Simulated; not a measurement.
# W: structure types compared, part 2 of 4

2 trial structures of W are relaxed, then compared.

DFT r2SCAN, scalar-relativistic, plane waves, PAW. The steps go on from the part before.

## 4. Full relaxation (candidate A)

input.yaml reads:

```yaml
crystal:
  lattice:
    - [-1.3456294988, 1.3456294988, 2.2412846844]
    - [1.3456294988, -1.3456294988, 2.2412846844]
    - [1.3456294988, 1.3456294988, -2.2412846844]
  atoms:
    - { symbol: W, position: [0.0, 0.0, 0.0] }
basis:
  ecutwfc: 500
kpoints:
  mp_grid: { grid: [28, 28, 28] }
hamiltonian:
  xc: r2scan
scf:
  occupations: { method: gaussian, width: 0.1 }
output:
  forces: true
  stress: true
  eigenvalues: true
relax:
  adjacent_minimum: "off"
  f_tol: 0.01
  max_steps: 80
  cell: { stress_tol: 0.05 }
```

Log:

```text
Warning: RAYON_NUM_THREADS=1 ignored (pool sized by the plan → 1); use --threads N
Engine: dft, aarch64-unknown-linux-gnu
Pseudopotentials: kind: paw
Pseudopotential: W, paw, valence charge 14, recommended cutoff 500 eV (meta_gga), W.paw
Functional definition: r2SCAN
  parameter k0 = 0.174
  parameter k1 = 0.065
  parameter a1 = 4.9479
  exchange = r2scan_x(k0 = k0, k1 = k1, a1 = a1)
  correlation = r2scan_c
Crystal: 1 atoms, lattice volume = 16.233 Å³
Basis set: ecut = 500 eV, 413 PW (Γ), exchange–correlation on 96×96×96 points (64 copies of the dense FFT grid, shifted against one another)
Bands: 11, of which v1, the nominal top of the filled ones, is band 7 counted from 1 (6 counted from 0)
Symmetry: 16 space group operations
Space group: I4/mmm (ITA 139), of the structure as read, at distance tolerance 2.5e-5 Å
k-points: 1639 of 21952
Non-local potential: W, projectors of the file, l = 0: 3, l = 1: 2, l = 2: 2, l = 3: 1
PAW form: soft (Blöchl's): semilocal exchange-correlation on the pseudo side does not see the compensation charge
PAW frozen core: W, regenerated for the run's functional (the file was generated under x = pbe(κ = 0.804, μ = 0.2195149727645171), c = pbe(β = 0.06672455060314922))
PAW one-centre angular grid: W, 590 points (default); XC on 160 Gauss nodes
Initial density: superposition of atomic densities (neutral atoms: chi_scale 0, normalization atom), corrected by the library's trained network
Initial wavefunctions: pseudopotential atomic-orbital guess
Functional: x = r2scan, c = r2scan; τ floored in thin density (d = 2e-4 eV/Å³)
SCF iter   1: F=—  HF=-10396.859340 eV  |F-HF|=—  |Δ(HF+E_count)|=         —  Δρ=9.60e-3  dr2=5.39e-3  dr2_τ=4.68e-2  ethr=1.77e-3  ⟨swp⟩=5.0  Hψ=106503  notcnv=0
preconditioner: auto → none  [metal: Δε(μ)=0.002 eV  Ē_g=9.149 eV  σ=0.100 eV  W_gap=0.01  n_scr=0 (ndim 8)  ℏωp=22.6 eV  f_vac=0.000  D(μ)=0.66/eV (n_scr^D=0)]
SCF iter   2: F=—  HF=-10396.878319 eV  |F-HF|=—  |Δ(HF+E_count)|=   1.90e-2  Δρ=5.64e-3  dr2=1.52e-3  dr2_τ=1.78e-4  ethr=3.85e-5  ⟨swp⟩=2.6  Hψ=40249  notcnv=0
SCF iter   3: F=—  HF=-10396.879522 eV  |F-HF|=—  |Δ(HF+E_count)|=   1.20e-3  Δρ=5.67e-4  dr2=3.45e-5  dr2_τ=1.78e-5  ethr=1.08e-5  ⟨swp⟩=2.8  Hψ=28626  notcnv=0
SCF iter   4: F=—  HF=-10396.879513 eV  |F-HF|=—  |Δ(HF+E_count)|=   8.34e-6  Δρ=1.26e-4  dr2=8.43e-7  dr2_τ=9.83e-7  ethr=2.46e-7  ⟨swp⟩=2.3  Hψ=27263  notcnv=0
iter 5 did not close the SCF: its close was put off for the readings that it lacked (scf_convergence_deferred on its scf_iter line)
SCF iter   5: F=-10396.879514 eV  HF=-10396.879514 eV  |F-HF|=1.23e-8  |Δ(HF+E_count)|=   1.57e-7  Δρ=3.03e-5  dr2=4.55e-8  dr2_τ=9.28e-9  ethr=6.02e-9  ⟨swp⟩=2.5  Hψ=26805  notcnv=0
SCF iter   6: F=-10396.879514 eV  HF=-10396.879514 eV  |F-HF|=2.22e-9  |Δ(HF+E_count)|=   1.19e-8  Δρ=6.90e-6  dr2=2.43e-9  dr2_τ=1.25e-9  ethr=3.25e-10  ⟨swp⟩=2.3  Hψ=61032  notcnv=0
SCF 1 converged in 6 iterations: F = -10396.879514 eV  dr2 = 2.43e-9
relax step   1: F+E_penalty+E_count = -10396.87951361 eV  Δ(F+E_penalty+E_count) = +0.000e0 eV  max|allowed force component| = 0.000e0 eV/Å  Δτ_max = 0.0000 Å  P = +0.224 GPa  Ω = 16.233 Å³  (6 SCF iters, dr2 threshold 1.00e-7 eV, accepted)
Crystal: 1 atoms, lattice volume = 16.471 Å³
Basis set: ecut = 500 eV, 421 PW (Γ), exchange–correlation on 96×96×96 points (64 copies of the dense FFT grid, shifted against one another)
Initial density: handed on by an earlier stage of this run
Initial wavefunctions: those handed on with the density
iter 1 solved again at ethr=3.03e-5 eV; its pass at ethr=3.10e-3 eV (dr2=4.24e-3 eV) is discarded
SCF iter   1: F=—  HF=-10396.853513 eV  |F-HF|=—  |Δ(HF+E_count)|=         —  Δρ=6.00e-3  dr2=4.47e-3  dr2_τ=3.44e-2  ethr=3.03e-5  ⟨swp⟩=1.0  Hψ=131539  notcnv=0
preconditioner: auto → none  [metal: Δε(μ)=0.003 eV  Ē_g=9.052 eV  σ=0.100 eV  W_gap=0.02  n_scr=0 (ndim 8)  ℏωp=22.4 eV  f_vac=0.000  D(μ)=0.57/eV (n_scr^D=0)]
SCF iter   2: F=—  HF=-10396.880911 eV  |F-HF|=—  |Δ(HF+E_count)|=   2.74e-2  Δρ=2.98e-3  dr2=5.56e-4  dr2_τ=9.43e-5  ethr=3.03e-5  ⟨swp⟩=2.0  Hψ=34266  notcnv=0
SCF iter   3: F=—  HF=-10396.881182 eV  |F-HF|=—  |Δ(HF+E_count)|=   2.71e-4  Δρ=1.57e-3  dr2=1.50e-4  dr2_τ=6.29e-6  ethr=3.97e-6  ⟨swp⟩=1.0  Hψ=18029  notcnv=0
SCF iter   4: F=—  HF=-10396.881290 eV  |F-HF|=—  |Δ(HF+E_count)|=   1.09e-4  Δρ=4.35e-5  dr2=1.69e-7  dr2_τ=4.96e-8  ethr=1.07e-6  ⟨swp⟩=2.3  Hψ=26089  notcnv=0
SCF iter   5: F=—  HF=-10396.881290 eV  |F-HF|=—  |Δ(HF+E_count)|=   2.37e-7  Δρ=1.27e-5  dr2=1.70e-8  dr2_τ=1.07e-8  ethr=7.14e-10  ⟨swp⟩=6.7  Hψ=90928  notcnv=0
SCF iter   6: F=-10396.881290 eV  HF=-10396.881290 eV  |F-HF|=3.71e-10  |Δ(HF+E_count)|=  7.35e-10  Δρ=2.55e-6  dr2=4.36e-10  dr2_τ=1.24e-10  ethr=1.21e-10  ⟨swp⟩=2.0  Hψ=62419  notcnv=0
SCF 2 converged in 6 iterations: F = -10396.881290 eV  dr2 = 4.36e-10
relax step   2: F+E_penalty+E_count = -10396.88129020 eV  Δ(F+E_penalty+E_count) = -1.777e-3 eV  max|allowed force component| = 0.000e0 eV/Å  Δτ_max = 0.0000 Å  P = -3.385 GPa  Ω = 16.471 Å³  energy of the carried Pulay correction = -1.394e-4 eV  (6 SCF iters, dr2 threshold 1.00e-7 eV, accepted)
Crystal: 1 atoms, lattice volume = 16.264 Å³
iter 1 solved again at ethr=3.93e-6 eV; its pass at ethr=3.10e-3 eV (dr2=5.51e-4 eV) is discarded
SCF iter   1: F=—  HF=-10396.878878 eV  |F-HF|=—  |Δ(HF+E_count)|=         —  Δρ=2.23e-3  dr2=5.56e-4  dr2_τ=7.53e-3  ethr=3.93e-6  ⟨swp⟩=1.4  Hψ=129098  notcnv=0
preconditioner: auto → none  [metal: Δε(μ)=0.006 eV  Ē_g=9.164 eV  σ=0.100 eV  W_gap=0.03  n_scr=0 (ndim 8)  ℏωp=22.6 eV  f_vac=0.000  D(μ)=0.59/eV (n_scr^D=0)]
SCF iter   2: F=—  HF=-10396.885813 eV  |F-HF|=—  |Δ(HF+E_count)|=   6.94e-3  Δρ=1.13e-3  dr2=8.11e-5  dr2_τ=1.24e-5  ethr=3.93e-6  ⟨swp⟩=2.0  Hψ=27902  notcnv=0
SCF iter   3: F=—  HF=-10396.885856 eV  |F-HF|=—  |Δ(HF+E_count)|=   4.32e-5  Δρ=5.61e-4  dr2=1.91e-5  dr2_τ=1.11e-6  ethr=5.79e-7  ⟨swp⟩=1.0  Hψ=18029  notcnv=0
SCF iter   4: F=-10396.885870 eV  HF=-10396.885870 eV  |F-HF|=1.82e-8  |Δ(HF+E_count)|=   1.38e-5  Δρ=2.09e-5  dr2=2.89e-8  dr2_τ=1.30e-8  ethr=7.14e-10  ⟨swp⟩=5.3  Hψ=104392  notcnv=0
SCF 3 converged in 4 iterations: F = -10396.885870 eV  dr2 = 2.89e-8
relax step   3: F+E_penalty+E_count = -10396.88587009 eV  Δ(F+E_penalty+E_count) = -4.580e-3 eV  max|allowed force component| = 0.000e0 eV/Å  Δτ_max = 0.0000 Å  P = +0.033 GPa  Ω = 16.264 Å³  energy of the carried Pulay correction = -2.272e-5 eV  (4 SCF iters, dr2 threshold 1.00e-7 eV, accepted)
Crystal: 1 atoms, lattice volume = 16.267 Å³
iter 1 solved again at ethr=1.12e-8 eV; its pass at ethr=3.10e-3 eV (dr2=1.57e-6 eV) is discarded
SCF iter   1: F=—  HF=-10396.885865 eV  |F-HF|=—  |Δ(HF+E_count)|=         —  Δρ=1.48e-4  dr2=2.75e-6  dr2_τ=2.14e-5  ethr=1.12e-8  ⟨swp⟩=3.3  Hψ=127990  notcnv=0
preconditioner: auto → none  [metal: Δε(μ)=0.002 eV  Ē_g=9.159 eV  σ=0.100 eV  W_gap=0.01  n_scr=0 (ndim 8)  ℏωp=22.6 eV  f_vac=0.000  D(μ)=0.58/eV (n_scr^D=0)]
SCF iter   2: F=—  HF=-10396.885882 eV  |F-HF|=—  |Δ(HF+E_count)|=   1.64e-5  Δρ=6.88e-5  dr2=2.91e-7  dr2_τ=5.71e-8  ethr=1.12e-8  ⟨swp⟩=2.0  Hψ=27858  notcnv=0
SCF iter   3: F=-10396.885882 eV  HF=-10396.885882 eV  |F-HF|=3.82e-8  |Δ(HF+E_count)|=   1.24e-7  Δρ=3.56e-5  dr2=7.54e-8  dr2_τ=2.65e-9  ethr=7.14e-10  ⟨swp⟩=5.4  Hψ=76049  notcnv=0
SCF 4 converged in 3 iterations: F = -10396.885882 eV  dr2 = 7.54e-8
relax step   4: F+E_penalty+E_count = -10396.88588185 eV  Δ(F+E_penalty+E_count) = -1.176e-5 eV  max|allowed force component| = 0.000e0 eV/Å  Δτ_max = 0.0000 Å  P = -0.009 GPa  Ω = 16.267 Å³  energy of the carried Pulay correction = -2.472e-5 eV  (3 SCF iters, dr2 threshold 1.00e-7 eV, accepted)
Initial wavefunctions: pseudopotential atomic-orbital guess (no wavefunctions were taken with the density)
iter 1 solved again at ethr=1.27e-8 eV; its pass at ethr=3.10e-3 eV (dr2=1.77e-6 eV) is discarded
SCF iter   1: F=—  HF=-10396.885916 eV  |F-HF|=—  |Δ(HF+E_count)|=         —  Δρ=1.05e-4  dr2=1.81e-7  dr2_τ=1.19e-6  ethr=1.27e-8  ⟨swp⟩=3.2  Hψ=154706  notcnv=0
preconditioner: auto → none  [metal: Δε(μ)=0.001 eV  Ē_g=9.159 eV  σ=0.100 eV  W_gap=0.00  n_scr=0 (ndim 8)  ℏωp=22.6 eV  f_vac=0.000  D(μ)=0.58/eV (n_scr^D=0)]
SCF iter   2: F=—  HF=-10396.885918 eV  |F-HF|=—  |Δ(HF+E_count)|=   1.88e-6  Δρ=5.19e-5  dr2=4.51e-8  dr2_τ=1.18e-7  ethr=1.29e-9  ⟨swp⟩=2.3  Hψ=26630  notcnv=0
SCF iter   3: F=—  HF=-10396.885919 eV  |F-HF|=—  |Δ(HF+E_count)|=   6.22e-7  Δρ=3.50e-6  dr2=1.11e-9  dr2_τ=4.04e-10  ethr=3.22e-10  ⟨swp⟩=2.0  Hψ=26187  notcnv=0
SCF iter   4: F=—  HF=-10396.885919 eV  |F-HF|=—  |Δ(HF+E_count)|=  8.71e-10  Δρ=1.11e-6  dr2=8.95e-11  dr2_τ=1.27e-11  ethr=7.93e-12  ⟨swp⟩=3.0  Hψ=29647  notcnv=0
SCF iter   5: F=-10396.885919 eV  HF=-10396.885919 eV  |F-HF|=3.64e-12  |Δ(HF+E_count)|=  1.67e-10  Δρ=2.67e-7  dr2=6.94e-12  dr2_τ=3.75e-12  ethr=1.00e-12  ⟨swp⟩=6.6  Hψ=77853  notcnv=0
SCF 5 converged in 5 iterations: F = -10396.885919 eV  dr2 = 6.94e-12
relax step   5: F+E_penalty+E_count = -10396.88591865 eV  Δ(F+E_penalty+E_count) = -3.680e-5 eV  max|allowed force component| = 0.000e0 eV/Å  Δτ_max = 0.0000 Å  P = -0.007 GPa  Ω = 16.267 Å³  stress off target by 1.80e-2 GPa  SCF on the basis re-selected at this cell (its energy is not comparable with the rows above)  (5 SCF iters)
basis re-selected at this cell: Δ(F+E_penalty+E_count) = -3.680e-5 eV, ΔP = +0.003 GPa vs the last step (what re-selecting the basis moved, of the pressure what is left beyond the Pulay correction that the steps carried, after the strain that the cell walked since its last selection, with what the two solves' SCF thresholds leave and, on support functions, any second-order correction that the steps lacked; it is no measure of the basis error at this ecutwfc). This SCF's stress stands 1.80e-2 GPa from its target on what of the cell is left free (relax.cell.stress_tol is 5.00e-2 GPa) and its largest allowed force component is 0.00e0 eV/Å (relax.f_tol is 1.00e-2 eV/Å): within both
SCF converged after 5 iterations
Free energy (F): -10396.885919 eV
Harris-Foulkes:  -10396.885919 eV  (|F-HF|=3.64e-12)
Internal energy: -10396.883011 eV  (E = F + TS)
E sigma→0 (E₀):  -10396.884465 eV
Entropy (-TS):   -0.002908 eV (-2.908 meV/atom)
Fermi energy:    21.826153 eV
--- Per-component energies (eV) ---
  E_band       = -104.263205
  E_kinetic    = 450.253494
  E_local      = -622.679163  (includes V_loc(G=0)·N_el)
  E_nonlocal   = 1.344083
  E_hartree    = 223.055445
  E_xc         = -248.788113
  E_vxc        = -259.524390  (∫ρ·V_xc dr)
  E_paw        = -8593.162543  (= ΣΔE_a)
  E_vpaw       = -133.163401  (= ΣTr[D̂ρ^β])
  E_aug_tail   = -0.000044  (compensation charges beyond the density's cutoff)
  E_vtau       = 13.395278  (kinetic-family band-sum trace: ∫τ·v_τ [+ j·A + Jᵃ·Aᵃ] dr)
  E_ewald      = -1606.318221
  E_core_change = -0.587949  (= ΣΔE_core)
  E_smearing   = -0.002908  (= −TS)
  E_closure    = 0.000000  (closes the sum)
  Σ components = -10396.885919   (vs F -10396.885919, Δ=0.00e0)
--- Forces (eV/Å), atoms counted from 1 ---
  atom   1  W     -0.00000000    -0.00000000     0.00000000
  max |Σ_I F_I| component: 4.31e-32 eV/Å
--- Stress (GPa, compression-positive) ---
       -0.018011      -0.000000      -0.000000
       -0.000000      -0.018011       0.000000
       -0.000000       0.000000       0.016366
  P = ⅓ Tr σ = -0.0066 GPa (-0.066 kbar)
--- Band table (eV; the first three rows and the last of 1639) ---
  k-point 0: bands = ["-54.2138", "-17.3339", "-17.0539", "-17.0539", "11.8699", "18.8800", "21.6029", "22.0874", "22.0874", "26.1503", "35.2385"]
  k-point 1: bands = ["-54.2110", "-17.3367", "-17.0740", "-17.0667", "11.9610", "18.9521", "21.6434", "21.9736", "22.0903", "26.0392", "35.4318"]
  k-point 2: bands = ["-54.2025", "-17.3447", "-17.1328", "-17.1043", "12.2301", "19.1676", "21.6538", "21.7631", "22.1029", "25.7149", "35.9883"]
  k-point 1638: bands = ["-54.1187", "-18.3180", "-17.2726", "-17.2726", "15.3446", "16.6132", "22.0172", "27.1566", "27.1566", "27.2759", "32.2133"]
--- Relaxed structure (4 steps of the walk, 4 accepted, 1 SCFs on fresh bases) ---
  F+E_penalty+E_count = -10396.88591865 eV   max|allowed force component| = 0.000e0 eV/Å   (the final SCF, on the basis selected at the relaxed cell)
  cell:  # Å, volume = 16.2673 Å³
    - [-1.3332984802763206, 1.3332984802763206, 2.287707153470429]
    - [1.3332984802763206, -1.3332984802763206, 2.287707153470429]
    - [1.3332984802763206, 1.3332984802763206, -2.287707153470429]
  atoms:
    - { symbol: W, position: [0.0, 0.0, 0.0] }
```

Wall time 4.2 min (1 thread of an Arm CPU, shared host); peak memory 0.74 GiB.

The steps of the relaxation:

| step | energy from step 1 (eV/cell) | largest force component (eV/Å) | pressure (GPa) | volume (Å³) |
| --- | --- | --- | --- | --- |
| 1 | 0.0000 | 0.0000 | 0.22 | 16.23 |
| 2 | -0.0018 | 0.0000 | -3.38 | 16.47 |
| 3 | -0.0064 | 0.0000 | 0.03 | 16.26 |
| 4 | -0.0064 | 0.0000 | -0.01 | 16.27 |
| 5 | -0.0064 | 0.0000 | -0.01 | 16.27 |

Step 1 is the start. Step 5 repeats the geometry before it on a plane-wave basis chosen anew for that cell, so its energy need not be comparable with the rows above.

Lengths and angles in the start's conventional setting:

|  | before | after | change |
| --- | --- | --- | --- |
| a (Å) | 2.691 | 2.667 | -0.9 % |
| b (Å) | 2.691 | 2.667 | -0.9 % |
| c (Å) | 4.483 | 4.575 | +2.1 % |
| volume (Å³/atom) | 16.23 | 16.27 | +0.2 % |
| shortest distance (Å) | 2.691 | 2.667 | -0.9 % |
| space group (0.01 Å) | I4/mmm | I4/mmm | same |

Forces and stress were held to the start's 16 operations: a distortion of lower symmetry was not tested.

## 5. Candidate B: alpha-mercury type (R-3m, No. 166)

Symmetry: R-3m, No. 166, trigonal system. The conventional cell has a = 3.015 Å, b = 3.015 Å, c = 5.841 Å, α = 90.00°, β = 90.00°, γ = 120.00°. Around W (site symmetry -3m) lie 6 W at 2.61 Å.

```cif
data_structure
_symmetry_space_group_name_H-M 'P 1'
_symmetry_Int_Tables_number 1
_cell_length_a 2.6117
_cell_length_b 2.6117
_cell_length_c 2.6117
_cell_angle_alpha 70.517
_cell_angle_beta 70.517
_cell_angle_gamma 70.517
_cell_volume 15.33
loop_
_atom_site_label
_atom_site_type_symbol
_atom_site_fract_x
_atom_site_fract_y
_atom_site_fract_z
_atom_site_occupancy
W1 W 0.00000 0.00000 0.00000 1
```

## 6. Probe: one point at the start (candidate B)

input.yaml reads:

```yaml
crystal:
  lattice:
    - [1.5076268835, 0.8704287871, 1.9468425268]
    - [-1.5076268835, 0.8704287871, 1.9468425268]
    - [0.0, -1.740857574, 1.9468425268]
  atoms:
    - { symbol: W, position: [0.0, 0.0, 0.0] }
basis:
  ecutwfc: 500
kpoints:
  mp_grid: { grid: [9, 9, 9] }
hamiltonian:
  xc: r2scan
scf:
  occupations: { method: gaussian, width: 0.1 }
  lower_state_search: "off"
output:
  forces: true
  stress: true
  eigenvalues: true
```

Log, cut to the lines that bear on the results:

```text
[...]
SCF converged after 6 iterations
Free energy (F): -10396.664725 eV
[...]
E sigma→0 (E₀):  -10396.663438 eV
Entropy (-TS):   -0.002574 eV (-2.574 meV/atom)
Fermi energy:    23.256642 eV
[...]
--- Forces (eV/Å), atoms counted from 1 ---
  atom   1  W      0.00000000    -0.00000000    -0.00000000
[...]
--- Stress (GPa, compression-positive) ---
       15.154518       0.000000       0.000000
       -0.000000      15.154518       0.000000
        0.000000       0.000000      42.169798
  P = ⅓ Tr σ = 24.1596 GPa (241.596 kbar)
--- Band table (eV; the first three rows and the last of 85) ---
  k-point 0: bands = ["-52.5443", "-15.4857", "-15.4857", "-15.0403", "13.1285", "20.0056", "20.0056", "25.7477", "26.7986", "26.7986", "36.4423"]
[...]
```

Wall time 2.9 s (1 thread of an Arm CPU, shared host); peak memory 0.3 GiB.

The probe gives pressure 24.2 GPa, largest force 0.00 eV/Å, gap on this mesh none (metal). Stress or forces are large, so a loose relaxation on a coarse mesh comes first.

[end of part 2 of 4]
